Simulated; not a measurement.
**RbAuBr6 (element-swapped structure): how the settings move a relaxation**

Aim: see which settings change the result for RbAuBr6 (element-swapped structure), by how much, and at what cost.

Computed with an electronic-structure code (reference: DFT PBE, plane waves, PAW, scalar-relativistic, no spin polarisation, unless a step's input says otherwise).

## 1. The starting structure

Symmetry: R-3m, No. 166, trigonal system. The conventional cell has a = 9.522 Å, b = 9.522 Å, c = 9.292 Å, α = 90.00°, β = 90.00°, γ = 120.00°. Rb (site symmetry -3m) is surrounded by 12 Br at 3.57 to 3.69 Å. Au (site symmetry -3m) is surrounded by 6 Br at 2.40 Å. Br (site symmetry m) has 1 Au at 2.40 Å as nearest neighbours.

Structure file:

```
CELL_PARAMETERS angstrom
4.76104 2.74879 3.09738
-4.76104 2.74879 3.09738
0.00000 -5.49758 3.09738
ATOMIC_POSITIONS crystal
Rb 0.50000 0.50010 0.50000
Au 0.00000 0.00000 0.00000
Br 0.27870 0.27870 0.94930
Br 0.94930 0.27870 0.27870
Br 0.27870 0.94930 0.27870
Br 0.05070 0.72130 0.72130
Br 0.72130 0.72130 0.05070
Br 0.72130 0.05070 0.72130
```

## 2. The reference run

input.yaml

```yaml
crystal:
  lattice:
    - [4.761038, 2.748788, 3.097381]
    - [-4.761038, 2.748788, 3.097381]
    - [0.0, -5.497577, 3.097381]
  atoms:
    - { symbol: Rb, position: [0.5, 0.5001, 0.5] }
    - { symbol: Au, position: [0.0, 0.0, 0.0] }
    - { symbol: Br, position: [0.2787, 0.2787, 0.9493] }
    - { symbol: Br, position: [0.9493, 0.2787, 0.2787] }
    - { symbol: Br, position: [0.2787, 0.9493, 0.2787] }
    - { symbol: Br, position: [0.0507, 0.7213, 0.7213] }
    - { symbol: Br, position: [0.7213, 0.7213, 0.0507] }
    - { symbol: Br, position: [0.7213, 0.0507, 0.7213] }
  symmetry: { tolerance: 0.0003 }
kpoints:
  mp_grid: { grid: [3, 3, 3], shift: [0, 0, 0] }
magnetization:
  spin_polarized: false
scf:
  occupations: { method: fermi_dirac }
hamiltonian:
  pseudopotentials: { kind: paw }
  xc: pbe
basis:
  ecutwfc: 420
output:
  forces: true
  stress: true
  eigenvalues: true
relax:
  max_steps: 40
  cell: {}
```

Run with:

```sh
$ dft run input.yaml --threads 1 --pin off --max-ram 2560MiB --backend cpu --events-out ev --progress --plain --runs-dir out
```

What it wrote (excerpt; [...] marks lines left out):

```text
Warning: the atoms were moved onto the symmetric positions of the space group found under crystal.symmetry.tolerance 3.0e-4 (fractional; no operation is sought that the atoms, as they stand in a round, miss by more than twice it, and no atom is moved by as much as it), and the run uses [...]
Warning: RAYON_NUM_THREADS=1 ignored (pool sized by the plan → 1); use --threads N
[...]
Pseudopotentials: kind: paw
Pseudopotential: Rb, paw, valence charge 9, recommended cutoff 420 eV (normal), Rb.paw
Pseudopotential: Au, paw, valence charge 19, recommended cutoff 420 eV (normal), Au.paw
Pseudopotential: Br, paw, valence charge 7, recommended cutoff 420 eV (normal), Br.paw
Functional definition: PBE
[...]
Crystal: 8 atoms, lattice volume = 243.214 Å³
Basis set: ecut = 420 eV, 4769 PW (Γ), exchange–correlation on 90×90×90 points (8 copies of the dense FFT grid, shifted against one another)
Bands: 43, of which v1, the nominal top of the filled ones, is band 35 counted from 1 (34 counted from 0)
Symmetry: 12 space group operations
Space group: R-3m (ITA 166), of the structure as read, at distance tolerance 1.9e-3 Å
k-points: 6 of 27
[...]
SCF iter   1: F=—  HF=-33117.807595 eV  |F-HF|=—  |Δ(HF+E_count)|=         —  Δρ=3.04e-3  dr2=2.40e-2  ethr=1.77e-3  ⟨swp⟩=9.5  Hψ=1378  notcnv=0  defer=4
[...]
relax step   1: F+E_penalty+E_count = -33117.80917441 eV  Δ(F+E_penalty+E_count) = +0.000e0 eV  max|allowed force component| = 1.983e0 eV/Å  Δτ_max = 0.0000 Å  P = +7.795 GPa  Ω = 243.214 Å³  (7 SCF iters, dr2 threshold 1.00e-7 eV, accepted)
[...]
  atom   3  Br    -0.00000000    -0.00058599    -0.00136542
  atom   4  Br     0.00050749     0.00029300    -0.00136542
  atom   5  Br    -0.00050749     0.00029300    -0.00136542
  atom   6  Br    -0.00050749    -0.00029300     0.00136542
  atom   7  Br    -0.00000000     0.00058599     0.00136542
  atom   8  Br     0.00050749    -0.00029300     0.00136542
[...]
--- Stress (GPa, compression-positive) ---
       -0.000434      -0.000000       0.000000
       -0.000000      -0.000434      -0.000000
        0.000000      -0.000000       0.002313
  P = ⅓ Tr σ = 0.0005 GPa (0.005 kbar)
--- Band table (eV; the first three rows and the last of 6) ---
[...]
--- Relaxed structure (8 steps of the walk, 8 accepted, 2 SCFs on fresh bases) ---
  F+E_penalty+E_count = -33119.22581027 eV   max|allowed force component| = 1.365e-3 eV/Å   (the final SCF, on the basis selected at the relaxed cell)
  cell:  # Å, volume = 272.8240 Å³
    - [5.268869128875615, 3.0419828572261793, 2.836985931248708]
    - [-5.268869128875615, 3.0419828572261793, 2.836985931248708]
    - [2.5898729090474762e-18, -6.083966172417542, 2.836985440191501]
  atoms:
    - { symbol: Rb, position: [0.5000000000000001, 0.5000000000000001, 0.5000000000000001] }
    - { symbol: Au, position: [-1.9063101657671308e-19, 4.1375743045933867e-17, -3.3621742745347586e-19] }
    - { symbol: Br, position: [0.28874793732778514, 0.28874793732778514, 0.9434551015182648] }
    - { symbol: Br, position: [0.9434551015182646, 0.28874793732778503, 0.28874793732778503] }
    - { symbol: Br, position: [0.28874793732778503, 0.9434551015182646, 0.28874793732778503] }
    - { symbol: Br, position: [0.056544898481735606, 0.7112520626722152, 0.7112520626722153] }
    - { symbol: Br, position: [0.711252062672215, 0.711252062672215, 0.056544898481735384] }
    - { symbol: Br, position: [0.7112520626722152, 0.056544898481735606, 0.7112520626722153] }
```

Wall time 54 s (1 thread of Arm Neoverse V1, shared host); peak memory 0.48 GiB.

## 3. Changed: mp_grid.grid [2, 2, 2]

Changes to input.yaml since step 2:

```diff
@@ -16,3 +16,3 @@
 kpoints:
-  mp_grid: { grid: [3, 3, 3], shift: [0, 0, 0] }
+  mp_grid: { grid: [2, 2, 2], shift: [0, 0, 0] }
 magnetization:
```

Run with:

```sh
$ dft run input.yaml --threads 1 --pin off --max-ram 2560MiB --backend cpu --events-out ev --progress --plain --runs-dir out
```

What it wrote (excerpt; [...] marks lines left out):

```text
Warning: the atoms were moved onto the symmetric positions of the space group found under crystal.symmetry.tolerance 3.0e-4 (fractional; no operation is sought that the atoms, as they stand in a round, miss by more than twice it, and no atom is moved by as much as it), and the run uses [...]
Warning: RAYON_NUM_THREADS=1 ignored (pool sized by the plan → 1); use --threads N
[...]
[... 5 set-up lines as earlier in the session ...]
[...]
Crystal: 8 atoms, lattice volume = 243.214 Å³
Basis set: ecut = 420 eV, 4769 PW (Γ), exchange–correlation on 90×90×90 points (8 copies of the dense FFT grid, shifted against one another)
Bands: 43, of which v1, the nominal top of the filled ones, is band 35 counted from 1 (34 counted from 0)
[... 1 set-up line as earlier in the session ...]
[...]
--- Band table (eV) ---
[...]
--- Relaxed structure (9 steps of the walk, 9 accepted, 2 SCFs on fresh bases) ---
  F+E_penalty+E_count = -33119.09454904 eV   max|allowed force component| = 1.255e-3 eV/Å   (the final SCF, on the basis selected at the relaxed cell)
  cell:  # Å, volume = 286.0277 Å³
    - [5.2933865718792115, 3.056138003635301, 2.9467976396551276]
    - [-5.2933865718792115, 3.056138003635301, 2.9467976396551276]
    - [7.244000873568659e-18, -6.112276482962325, 2.946797146312902]
  atoms:
    - { symbol: Rb, position: [0.5000000000000001, 0.5000000000000001, 0.5000000000000001] }
    - { symbol: Au, position: [4.164537522817431e-19, 4.0337523117583353e-17, -9.683238330593358e-19] }
    - { symbol: Br, position: [0.2801258629515655, 0.2801258629515655, 0.9402788358639728] }
    - { symbol: Br, position: [0.9402788358639731, 0.28012586295156566, 0.28012586295156555] }
    - { symbol: Br, position: [0.28012586295156566, 0.9402788358639731, 0.28012586295156555] }
    - { symbol: Br, position: [0.05972116413602713, 0.7198741370484346, 0.7198741370484346] }
    - { symbol: Br, position: [0.7198741370484347, 0.7198741370484347, 0.05972116413602724] }
    - { symbol: Br, position: [0.7198741370484346, 0.05972116413602713, 0.7198741370484346] }
```

Run time: 40 s. Hardware: 1 thread of Arm Neoverse V1, shared host; peak memory 0.48 GiB.

The energy is not variational in the mesh, so the sign tells nothing. A gap read on a mesh depends on which points the mesh holds, and a coarse mesh shifts the density too. The variant is not converged in its settings.

## 4. Changing settings: starting moments, mp_grid.shift [0.5, 0.5, 0.5], spin_polarized true

input.yaml

```yaml
crystal:
  lattice:
    - [4.761038, 2.748788, 3.097381]
    - [-4.761038, 2.748788, 3.097381]
    - [0.0, -5.497577, 3.097381]
  atoms:
    - { symbol: Rb, position: [0.5, 0.5001, 0.5], spin: 0.2 }
    - { symbol: Au, position: [0.0, 0.0, 0.0], spin: 0.2 }
    - { symbol: Br, position: [0.2787, 0.2787, 0.9493], spin: 0.2 }
    - { symbol: Br, position: [0.9493, 0.2787, 0.2787], spin: 0.2 }
    - { symbol: Br, position: [0.2787, 0.9493, 0.2787], spin: 0.2 }
    - { symbol: Br, position: [0.0507, 0.7213, 0.7213], spin: 0.2 }
    - { symbol: Br, position: [0.7213, 0.7213, 0.0507], spin: 0.2 }
    - { symbol: Br, position: [0.7213, 0.0507, 0.7213], spin: 0.2 }
  symmetry: { tolerance: 0.0003 }
kpoints:
  mp_grid: { grid: [3, 3, 3], shift: [0.5, 0.5, 0.5] }
magnetization:
  spin_polarized: true
scf:
  occupations: { method: fermi_dirac }
hamiltonian:
  pseudopotentials: { kind: paw }
  xc: pbe
basis:
  ecutwfc: 420
output:
  forces: true
  stress: true
  eigenvalues: true
  write_density: true
  write_potential: true
  elf: true
  volumetric_format: npy
relax:
  max_steps: 40
  cell: {}
```

Run with:

```sh
$ dft run input.yaml --threads 1 --pin off --max-ram 2560MiB --backend cpu --events-out ev --progress --plain --runs-dir out
```

What it wrote (excerpt; [...] marks lines left out):

```text
Warning: the atoms were moved onto the symmetric positions of the space group found under crystal.symmetry.tolerance 3.0e-4 (fractional; no operation is sought that the atoms, as they stand in a round, miss by more than twice it, and no atom is moved by as much as it), and the run uses [...]
Warning: RAYON_NUM_THREADS=1 ignored (pool sized by the plan → 1); use --threads N
[...]
[... 5 set-up lines as earlier in the session ...]
[...]
Crystal: 8 atoms, lattice volume = 243.214 Å³
Basis set: ecut = 420 eV, 4769 PW (Γ), exchange–correlation on 90×90×90 points (8 copies of the dense FFT grid, shifted against one another)
Bands: 44, of which v1, the nominal top of the filled ones, is band 35 counted from 1 (34 counted from 0)
[... 2 set-up lines as earlier in the session ...]
[...]
WARN: the starting moments were not kept: the SCF closed with an absolute magnetisation of 4.3e-6 μB, where they sum to 1.6 μB in size (8 sites). That is at most 0.1 of that sum. Measured as dr2_m measures the in/out step, that magnetisation stands 7.3e-13 eV from none, at or under the [...]
       -0.000000       0.011591       0.000000
        0.000000       0.000000      -0.001590
  P = ⅓ Tr σ = 0.0072 GPa (0.072 kbar)
--- Band table (eV; the first three rows and the last of 12) ---
[...]
--- Relaxed structure (8 steps of the walk, 8 accepted, 2 SCFs on fresh bases) ---
  F+E_penalty+E_count = -33119.22725828 eV   max|allowed force component| = 1.019e-4 eV/Å   (the final SCF, on the basis selected at the relaxed cell)
  cell:  # Å, volume = 271.7591 Å³
    - [5.259908249640544, 3.0368092912649782, 2.8355485979322532]
    - [-5.259908249640544, 3.0368092912649782, 2.8355485979322532]
    - [2.3209400641886264e-18, -6.0736190402631145, 2.835548107710198]
  atoms:
    - { symbol: Rb, position: [0.4999999999999999, 0.4999999999999999, 0.5] }
    - { symbol: Au, position: [-1.2526182364625935e-19, 3.8913377686750896e-17, 4.177863624921494e-19] }
    - { symbol: Br, position: [0.2892056424195877, 0.2892056424195877, 0.9431628318969225] }
    - { symbol: Br, position: [0.9431628318969225, 0.28920564241958757, 0.2892056424195877] }
    - { symbol: Br, position: [0.28920564241958757, 0.9431628318969225, 0.2892056424195876] }
    - { symbol: Br, position: [0.056837168103077484, 0.7107943575804124, 0.7107943575804125] }
    - { symbol: Br, position: [0.7107943575804124, 0.7107943575804124, 0.05683716810307765] }
    - { symbol: Br, position: [0.7107943575804124, 0.056837168103077484, 0.7107943575804125] }
```

Wall time 2.1 min (1 thread of Arm Neoverse V1, shared host); peak memory 0.56 GiB.

Changing the spin polarisation and k-point mesh moves the energy by -0.2 meV/atom, and the mesh shows a spacing of 0.07 eV at the Fermi level, which on a coarse mesh need not be a gap and the final volume goes from 272.82 to 271.76 Å³. A gap read on a mesh depends on which points the mesh holds, and a coarse mesh shifts the density too.

## 5. Variant: dispersion d4

Changes to input.yaml since step 2:

```diff
@@ -24,2 +24,3 @@
   xc: pbe
+  dispersion: d4
 basis:
```

Run with:

```sh
$ dft run input.yaml --threads 1 --pin off --max-ram 2560MiB --backend cpu --events-out ev --progress --plain --runs-dir out
```

What it wrote (excerpt; [...] marks lines left out):

```text
Warning: the atoms were moved onto the symmetric positions of the space group found under crystal.symmetry.tolerance 3.0e-4 (fractional; no operation is sought that the atoms, as they stand in a round, miss by more than twice it, and no atom is moved by as much as it), and the run uses [...]
Warning: RAYON_NUM_THREADS=1 ignored (pool sized by the plan → 1); use --threads N
[...]
[... 5 set-up lines as earlier in the session ...]
[...]
Crystal: 8 atoms, lattice volume = 243.214 Å³
Basis set: ecut = 420 eV, 4769 PW (Γ), exchange–correlation on 90×90×90 points (8 copies of the dense FFT grid, shifted against one another)
Bands: 43, of which v1, the nominal top of the filled ones, is band 35 counted from 1 (34 counted from 0)
[... 1 set-up line as earlier in the session ...]
[...]
--- Band table (eV; the first three rows and the last of 6) ---
[...]
--- Relaxed structure (7 steps of the walk, 7 accepted, 1 SCFs on fresh bases) ---
  F+E_penalty+E_count = -33121.06548258 eV   max|allowed force component| = 2.068e-3 eV/Å   (the final SCF, on the basis selected at the relaxed cell)
  cell:  # Å, volume = 247.4999 Å³
    - [5.05837729144867, 2.9204553406300597, 2.7922991584400303]
    - [-5.05837729144867, 2.9204553406300597, 2.7922991584400303]
    - [-4.131640794758325e-18, -5.840911132011667, 2.792298687000607]
  atoms:
    - { symbol: Rb, position: [0.5, 0.5, 0.5] }
    - { symbol: Au, position: [-1.7596683792036454e-19, 3.9027772451781484e-17, -1.0504324600332086e-18] }
    - { symbol: Br, position: [0.29609849539617583, 0.29609849539617583, 0.9357853060720486] }
    - { symbol: Br, position: [0.9357853060720488, 0.29609849539617594, 0.29609849539617605] }
    - { symbol: Br, position: [0.29609849539617594, 0.9357853060720488, 0.29609849539617605] }
    - { symbol: Br, position: [0.06421469392795115, 0.703901504603824, 0.7039015046038241] }
    - { symbol: Br, position: [0.7039015046038241, 0.7039015046038241, 0.06421469392795137] }
    - { symbol: Br, position: [0.703901504603824, 0.06421469392795115, 0.7039015046038241] }
```

It took 43 s on 1 thread of Arm Neoverse V1, shared host; peak memory 0.47 GiB.

The energy moves by -230.0 meV/atom, nearly all of it the dispersion term itself (-240.4 meV/atom); that offset belongs to the model and is no gain or loss of stability; the final volume goes from 272.82 to 247.50 Å³.

## 6. Changing settings: mixing.algorithm msr1, mixing.beta 0.05, lower_state_search off

Changes to input.yaml since step 2:

```diff
@@ -21,2 +21,4 @@
   occupations: { method: fermi_dirac }
+  mixing: { algorithm: msr1, beta: 0.05 }
+  lower_state_search: "off"
 hamiltonian:
```

Run with:

```sh
$ dft run input.yaml --threads 1 --pin off --max-ram 2560MiB --backend cpu --events-out ev --progress --plain --runs-dir out
```

What it wrote (excerpt; [...] marks lines left out):

```text
Warning: the atoms were moved onto the symmetric positions of the space group found under crystal.symmetry.tolerance 3.0e-4 (fractional; no operation is sought that the atoms, as they stand in a round, miss by more than twice it, and no atom is moved by as much as it), and the run uses [...]
Warning: RAYON_NUM_THREADS=1 ignored (pool sized by the plan → 1); use --threads N
[...]
[... 5 set-up lines as earlier in the session ...]
[...]
Crystal: 8 atoms, lattice volume = 243.214 Å³
Basis set: ecut = 420 eV, 4769 PW (Γ), exchange–correlation on 90×90×90 points (8 copies of the dense FFT grid, shifted against one another)
Bands: 43, of which v1, the nominal top of the filled ones, is band 35 counted from 1 (34 counted from 0)
[... 1 set-up line as earlier in the session ...]
[...]
--- Relaxed structure (8 steps of the walk, 8 accepted, 2 SCFs on fresh bases) ---
  F+E_penalty+E_count = -33119.22581035 eV   max|allowed force component| = 1.358e-3 eV/Å   (the final SCF, on the basis selected at the relaxed cell)
  cell:  # Å, volume = 272.8233 Å³
    - [5.2688516955499916, 3.041972792090332, 2.8369972055693133]
    - [-5.2688516955499916, 3.041972792090332, 2.8369972055693133]
    - [2.589870420509595e-18, -6.083946042147668, 2.8369967145137314]
  atoms:
    - { symbol: Rb, position: [0.4999999999999999, 0.4999999999999999, 0.4999999999999999] }
    - { symbol: Au, position: [-9.143445338331584e-20, 3.9470969874118416e-17, 8.233229697264709e-20] }
    - { symbol: Br, position: [0.288747797998933, 0.288747797998933, 0.9434546120129308] }
    - { symbol: Br, position: [0.9434546120129311, 0.28874779799893324, 0.28874779799893313] }
    - { symbol: Br, position: [0.28874779799893324, 0.9434546120129311, 0.28874779799893313] }
    - { symbol: Br, position: [0.05654538798706893, 0.7112522020010668, 0.711252202001067] }
    - { symbol: Br, position: [0.711252202001067, 0.711252202001067, 0.05654538798706915] }
    - { symbol: Br, position: [0.7112522020010668, 0.05654538798706893, 0.711252202001067] }
```

It took 56 s on 1 thread of Arm Neoverse V1, shared host; peak memory 0.46 GiB.

Changing the mixing and search for lower states leaves the energy as it was (0.0 meV/atom). Cost: 74 SCF cycles against 62.

## 7. Comparison

| run | ending | energy change | pressure (GPa) | gap (eV) | force (eV/Å) | cycles | time |
| --- | --- | --- | --- | --- | --- | --- | --- |
| reference | converged | 0 | 0.0 | 0.00 | 0.00 | 62 | 54 s |
| 1: mp_grid.grid [2, 2, 2] | converged | +16.4 meV/atom | 0.0 | 0.04 | 0.00 | 74 | 40 s |
| 2: starting moments, mp_grid.shift [0.5, 0.5, 0.5], spin_polarized true | converged | -0.2 meV/atom | 0.0 | 0.07 | 0.00 | 88 | 2.1 min |
| 3: dispersion d4 | converged | -230.0 meV/atom (offset of the dispersion model) | 0.0 | 0.00 | 0.00 | 49 | 43 s |
| 4: mixing.algorithm msr1, mixing.beta 0.05, lower_state_search off | converged | 0.0 meV/atom | 0.0 | 0.00 | 0.00 | 74 | 56 s |

Times don't compare one to one where runs were asked for different outputs or read a saved state (see the inputs); cycles may leave out searches for a lower state.

**Reading.** Of the converged runs whose energies compare with the reference's, «mp_grid.grid [2, 2, 2]» moves the energy most (+16.4 meV/atom).

The reference has limits of its own: its mesh is coarse for a cell with so small a gap or none.
